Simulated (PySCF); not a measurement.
# CsH at other levels of theory, part 2 of 2

PySCF 2.14.0; each run moves one setting of the base script, with the edits that it forces. Earlier steps stand in the parts before.

## Step 4: Mn15

Variant 2 changes functional: lda,vwn → mn15.

File input.py:

```python
from pyscf import gto, dft

mol = gto.M(
    atom='Cs 0 0 0; H 0 0 2.525',
    basis='jorge-tzp-dkh',
    charge=0,
    spin=0,
    verbose=4,
)
mf = dft.RKS(mol, xc='mn15')
mf = mf.sfx2c1e()
mf.kernel()
g = mf.nuc_grad_method()
g.grid_response = True
g.kernel()
mf.dip_moment()
print('orbital energies (hartree):', mf.mo_energy[..., max(0, mol.nelec[1]-3):mol.nelec[0]+3].round(4))
```

Run with:

```sh
$ python input.py
```

Output:

```text
[... 36 set-up lines left out, the same as in an earlier log ...]
XC functionals = mn15
    H. S. Yu, X. He, S. L. Li, and D. G. Truhlar.,  Chem. Sci. 7, 5032-5051 (2016)
    H. S. Yu, X. He, S. L. Li, and D. G. Truhlar.,  Chem. Sci. 7, 5032-5051 (2016)
[... 16 set-up lines left out, the same as in an earlier log ...]
init E= -7785.70342508154
  HOMO = -0.275017801624545  LUMO = -0.0975553009105896  gap/eV = 4.82900
cycle= 1 E= -7787.6749441486  delta_E= -1.97  |g|= 0.647  |ddm|= 2.96
  HOMO = -0.0780913058771486  LUMO = 0.0195794675038443  gap/eV = 2.65776
cycle= 2 E= -7787.69050125319  delta_E= -0.0156  |g|= 0.179  |ddm|= 0.933
  HOMO = -0.182049677137067  LUMO = -0.0049791545144573  gap/eV = 4.81833
cycle= 3 E= -7787.70030902926  delta_E= -0.00981  |g|= 0.0975  |ddm|= 0.559
  HOMO = -0.15035963773918  LUMO = 0.00365938235346341  gap/eV = 4.19107
cycle= 4 E= -7787.70383500884  delta_E= -0.00353  |g|= 0.00824  |ddm|= 0.185
  HOMO = -0.148073640974949  LUMO = 0.00599323593353995  gap/eV = 4.19237
cycle= 5 E= -7787.70385752094  delta_E= -2.25e-05  |g|= 0.00254  |ddm|= 0.0259
  HOMO = -0.146750005481381  LUMO = 0.00737633794409787  gap/eV = 4.19399
cycle= 6 E= -7787.70386188578  delta_E= -4.36e-06  |g|= 0.000266  |ddm|= 0.0114
  HOMO = -0.146582450527014  LUMO = 0.00753230368978208  gap/eV = 4.19368
cycle= 7 E= -7787.7038620544  delta_E= -1.69e-07  |g|= 0.000122  |ddm|= 0.00192
  HOMO = -0.146459293983097  LUMO = 0.00760320597679254  gap/eV = 4.19225
cycle= 8 E= -7787.7038620682  delta_E= -1.38e-08  |g|= 2.39e-05  |ddm|= 0.000753
  HOMO = -0.146464277821137  LUMO = 0.00760079747237663  gap/eV = 4.19232
cycle= 9 E= -7787.70386206854  delta_E= -3.47e-10  |g|= 5.78e-06  |ddm|= 0.000144
  HOMO = -0.146461612135013  LUMO = 0.00760140960240951  gap/eV = 4.19227
Extra cycle  E= -7787.70386206857  delta_E= -3.09e-11  |g|= 2.5e-06  |ddm|= 4.77e-05
converged SCF energy = -7787.70386206857

******** <class 'pyscf.grad.rks.Gradients'> for <class 'pyscf.x2c.sfx2c1e.sfX2C1eRKS'> ********
unit = Eh/Bohr
grid_response = True
--------------- sfX2C1eRKS gradients ---------------
         x                y                z
0 Cs    -0.0000000000     0.0000000000    -0.0029457201
1 H     0.0000000000    -0.0000000000     0.0029457201
----------------------------------------------
Dipole moment(X, Y, Z, Debye): -0.00000,  0.00000, -8.55450
orbital energies (hartree): [-0.5693 -0.5608 -0.1465  0.0076  0.0651  0.2688]
```

It took 7.2 s on 1 thread, shared host.

This run: E(SCF) = -7787.703862 Eh, 9 cycles, μ = 8.55 D, gradient on the second atom 0.0029 Eh/bohr.

## Step 5: B3lyp5

Variant 3 changes functional: lda,vwn → b3lyp5.

File input.py:

```python
from pyscf import gto, dft

mol = gto.M(
    atom='Cs 0 0 0; H 0 0 2.525',
    basis='jorge-tzp-dkh',
    charge=0,
    spin=0,
    verbose=4,
)
mf = dft.RKS(mol, xc='b3lyp5')
mf = mf.sfx2c1e()
mf.kernel()
g = mf.nuc_grad_method()
g.grid_response = True
g.kernel()
mf.dip_moment()
print('orbital energies (hartree):', mf.mo_energy[..., max(0, mol.nelec[1]-3):mol.nelec[0]+3].round(4))
```

Run with:

```sh
$ python input.py
```

Output:

```text
[... 36 set-up lines left out, the same as in an earlier log ...]
XC functionals = b3lyp5
[... 2 set-up lines left out, the same as in an earlier log ...]
    A. D. Becke.,  Phys. Rev. A 38, 3098 (1988)
    C. Lee, W. Yang, and R. G. Parr.,  Phys. Rev. B 37, 785 (1988)
    B. Miehlich, A. Savin, H. Stoll, and H. Preuss.,  Chem. Phys. Lett. 157, 200 (1989)
[... 17 set-up lines left out, the same as in an earlier log ...]
init E= -7780.3914631834
  HOMO = -0.271556938379209  LUMO = -0.0875117328540225  gap/eV = 5.00813
cycle= 1 E= -7782.38492889297  delta_E= -1.99  |g|= 0.342  |ddm|= 2.56
  HOMO = -0.0514319552793618  LUMO = 0.000811799560114679  gap/eV = 1.42162
cycle= 2 E= -7782.19774979154  delta_E= 0.187  |g|= 0.501  |ddm|= 1.96
  HOMO = -0.171815291975197  LUMO = -0.0378514797088458  gap/eV = 3.64534
cycle= 3 E= -7782.41910246997  delta_E= -0.221  |g|= 0.129  |ddm|= 1.78
  HOMO = -0.136699992696542  LUMO = -0.0341576552481362  gap/eV = 2.79032
cycle= 4 E= -7782.42804777668  delta_E= -0.00895  |g|= 0.0353  |ddm|= 0.346
  HOMO = -0.130414625379204  LUMO = -0.0310788267691295  gap/eV = 2.70306
cycle= 5 E= -7782.42852974045  delta_E= -0.000482  |g|= 0.00607  |ddm|= 0.109
  HOMO = -0.129877184527447  LUMO = -0.030649128378939  gap/eV = 2.70013
cycle= 6 E= -7782.42854901837  delta_E= -1.93e-05  |g|= 0.00077  |ddm|= 0.0178
  HOMO = -0.129725642054743  LUMO = -0.0306321321301453  gap/eV = 2.69647
cycle= 7 E= -7782.42854940423  delta_E= -3.86e-07  |g|= 0.000273  |ddm|= 0.004
  HOMO = -0.129840572915052  LUMO = -0.0306588061655404  gap/eV = 2.69887
cycle= 8 E= -7782.42854944749  delta_E= -4.33e-08  |g|= 1.86e-05  |ddm|= 0.000663
  HOMO = -0.129849234006532  LUMO = -0.0306602692749087  gap/eV = 2.69907
cycle= 9 E= -7782.42854944781  delta_E= -3.21e-10  |g|= 5.55e-06  |ddm|= 0.000124
  HOMO = -0.12985414777362  LUMO = -0.0306613697917681  gap/eV = 2.69917
Extra cycle  E= -7782.42854944782  delta_E= -1.82e-12  |g|= 5.53e-06  |ddm|= 2.48e-05
converged SCF energy = -7782.42854944782

******** <class 'pyscf.grad.rks.Gradients'> for <class 'pyscf.x2c.sfx2c1e.sfX2C1eRKS'> ********
unit = Eh/Bohr
grid_response = True
--------------- sfX2C1eRKS gradients ---------------
         x                y                z
0 Cs    -0.0000000000     0.0000000000    -0.0012616496
1 H     0.0000000000    -0.0000000000     0.0012616496
----------------------------------------------
Dipole moment(X, Y, Z, Debye): -0.00000,  0.00000, -7.99069
orbital energies (hartree): [-0.5269 -0.5191 -0.1299 -0.0307  0.032   0.23  ]
```

It took 5.7 s on 1 thread, shared host.

Outcome: E(SCF) = -7782.428549 Eh, 9 cycles, μ = 7.99 D, gradient on the second atom 0.0013 Eh/bohr.

## Step 6: ROKS

Variant 4 changes SCF type: RKS → ROKS.

File input.py:

```python
from pyscf import gto, dft

mol = gto.M(
    atom='Cs 0 0 0; H 0 0 2.525',
    basis='jorge-tzp-dkh',
    charge=0,
    spin=0,
    verbose=4,
)
mf = dft.ROKS(mol, xc='lda,vwn')
mf = mf.sfx2c1e()
mf.kernel()
g = mf.nuc_grad_method()
g.grid_response = True
g.kernel()
mf.dip_moment()
print('orbital energies (hartree):', mf.mo_energy[..., max(0, mol.nelec[1]-3):mol.nelec[0]+3].round(4))
```

Run with:

```sh
$ python input.py
```

Output:

```text
[... 20 set-up lines left out, the same as in an earlier log ...]
******** <class 'pyscf.x2c.sfx2c1e.sfX2C1eROKS'> ********
method = sfX2C1eROKS
[... 12 set-up lines left out, the same as in an earlier log ...]
num. doubly occ = 28  num. singly occ = 0
[... 21 set-up lines left out, the same as in an earlier log ...]
init E= -7773.54864068553
  HOMO = -0.262252552485094  LUMO = -0.09997349034226  gap/eV = 4.41584
cycle= 1 E= -7775.53520848614  delta_E= -1.99  |g|= 0.398  |ddm|= 2.12
  HOMO = -0.0460941446053624  LUMO = 0.0201567247159891  gap/eV = 1.80278
cycle= 2 E= -7775.1689394188  delta_E= 0.366  |g|= 0.561  |ddm|= 1.94
  HOMO = -0.186813345725632  LUMO = -0.0452867408481392  gap/eV = 3.85114
cycle= 3 E= -7775.5523985532  delta_E= -0.383  |g|= 0.23  |ddm|= 1.93
  HOMO = -0.139469859903123  LUMO = -0.0457520010983767  gap/eV = 2.55019
cycle= 4 E= -7775.57703591215  delta_E= -0.0246  |g|= 0.0881  |ddm|= 0.336
  HOMO = -0.113457031720986  LUMO = -0.0420484519920796  gap/eV = 1.94313
cycle= 5 E= -7775.58269003848  delta_E= -0.00565  |g|= 0.0267  |ddm|= 0.208
  HOMO = -0.11261107486159  LUMO = -0.0442978825067448  gap/eV = 1.85890
cycle= 6 E= -7775.58295903648  delta_E= -0.000269  |g|= 0.00825  |ddm|= 0.0438
  HOMO = -0.110709048008468  LUMO = -0.0445659369251676  gap/eV = 1.79985
cycle= 7 E= -7775.58301616075  delta_E= -5.71e-05  |g|= 0.00262  |ddm|= 0.0313
  HOMO = -0.111572177209434  LUMO = -0.0449402246361599  gap/eV = 1.81315
cycle= 8 E= -7775.5830208366  delta_E= -4.68e-06  |g|= 0.000759  |ddm|= 0.00845
  HOMO = -0.11144741887696  LUMO = -0.0449622230128255  gap/eV = 1.80915
cycle= 9 E= -7775.58302136914  delta_E= -5.33e-07  |g|= 9.04e-05  |ddm|= 0.00196
  HOMO = -0.111432262742257  LUMO = -0.0449614786854484  gap/eV = 1.80876
cycle= 10 E= -7775.58302137595  delta_E= -6.8e-09  |g|= 1.2e-05  |ddm|= 0.000236
  HOMO = -0.111429395929938  LUMO = -0.0449605213741742  gap/eV = 1.80871
cycle= 11 E= -7775.58302137608  delta_E= -1.36e-10  |g|= 1.47e-06  |ddm|= 2.72e-05
  HOMO = -0.111428200864829  LUMO = -0.0449601287673174  gap/eV = 1.80869
Extra cycle  E= -7775.58302137607  delta_E= 1.27e-11  |g|= 3.44e-06  |ddm|= 1.23e-05
converged SCF energy = -7775.58302137607

******** <class 'pyscf.grad.roks.Gradients'> for <class 'pyscf.x2c.sfx2c1e.sfX2C1eROKS'> ********
unit = Eh/Bohr
grid_response = True
--------------- sfX2C1eROKS gradients ---------------
         x                y                z
0 Cs    -0.0000000000     0.0000000000    -0.0037804994
1 H     0.0000000000    -0.0000000000     0.0037804994
----------------------------------------------
Dipole moment(X, Y, Z, Debye): -0.00000,  0.00000, -7.41100
orbital energies (hartree): [-0.4928 -0.4859 -0.1114 -0.045   0.023   0.1856]
```

It took 5.8 s on 1 thread, shared host.

Outcome: E(SCF) = -7775.583021 Eh (no change), 11 cycles, μ = 7.41 D, gradient on the second atom 0.0038 Eh/bohr.

## Step 7: All runs together

What follows sums up all 2 parts.

```
                  run  E(SCF) (hartree)  from base (eV)  cycles  gap (eV)  SCF dipole (D)            after the SCF
                 base      -7775.583021               0      11      1.81            7.41                      n/a
geometry optimisation      -7775.583021          0.0000      11      1.81             n/a  bond 2.461 Å, -0.006 eV
                 mn15      -7787.703862  not comparable       9      4.19            8.55                      n/a
               b3lyp5      -7782.428549  not comparable       9      2.70            7.99                      n/a
                 ROKS      -7775.583021          0.0000      11       n/a            7.41                      n/a
```

SCF columns refer to the geometry typed in the script.

Wall time on 1 thread, shared host, start-up included: base 4.8 s; geometry optimisation 16 s; mn15 7.2 s; b3lyp5 5.7 s; ROKS 5.8 s.

What this shows: The SCF energy stays the same, to the digits that matter, with ROKS. The gap between the frontier levels is 1.8 eV with lda,vwn (0 % exact exchange) and 4.2 eV with mn15 (44 %): exact exchange opens it. Total energies of different functionals can't be compared with each other; differences within one functional can. The dearest run is “geometry optimisation”, at 16 s against 4.8 s.
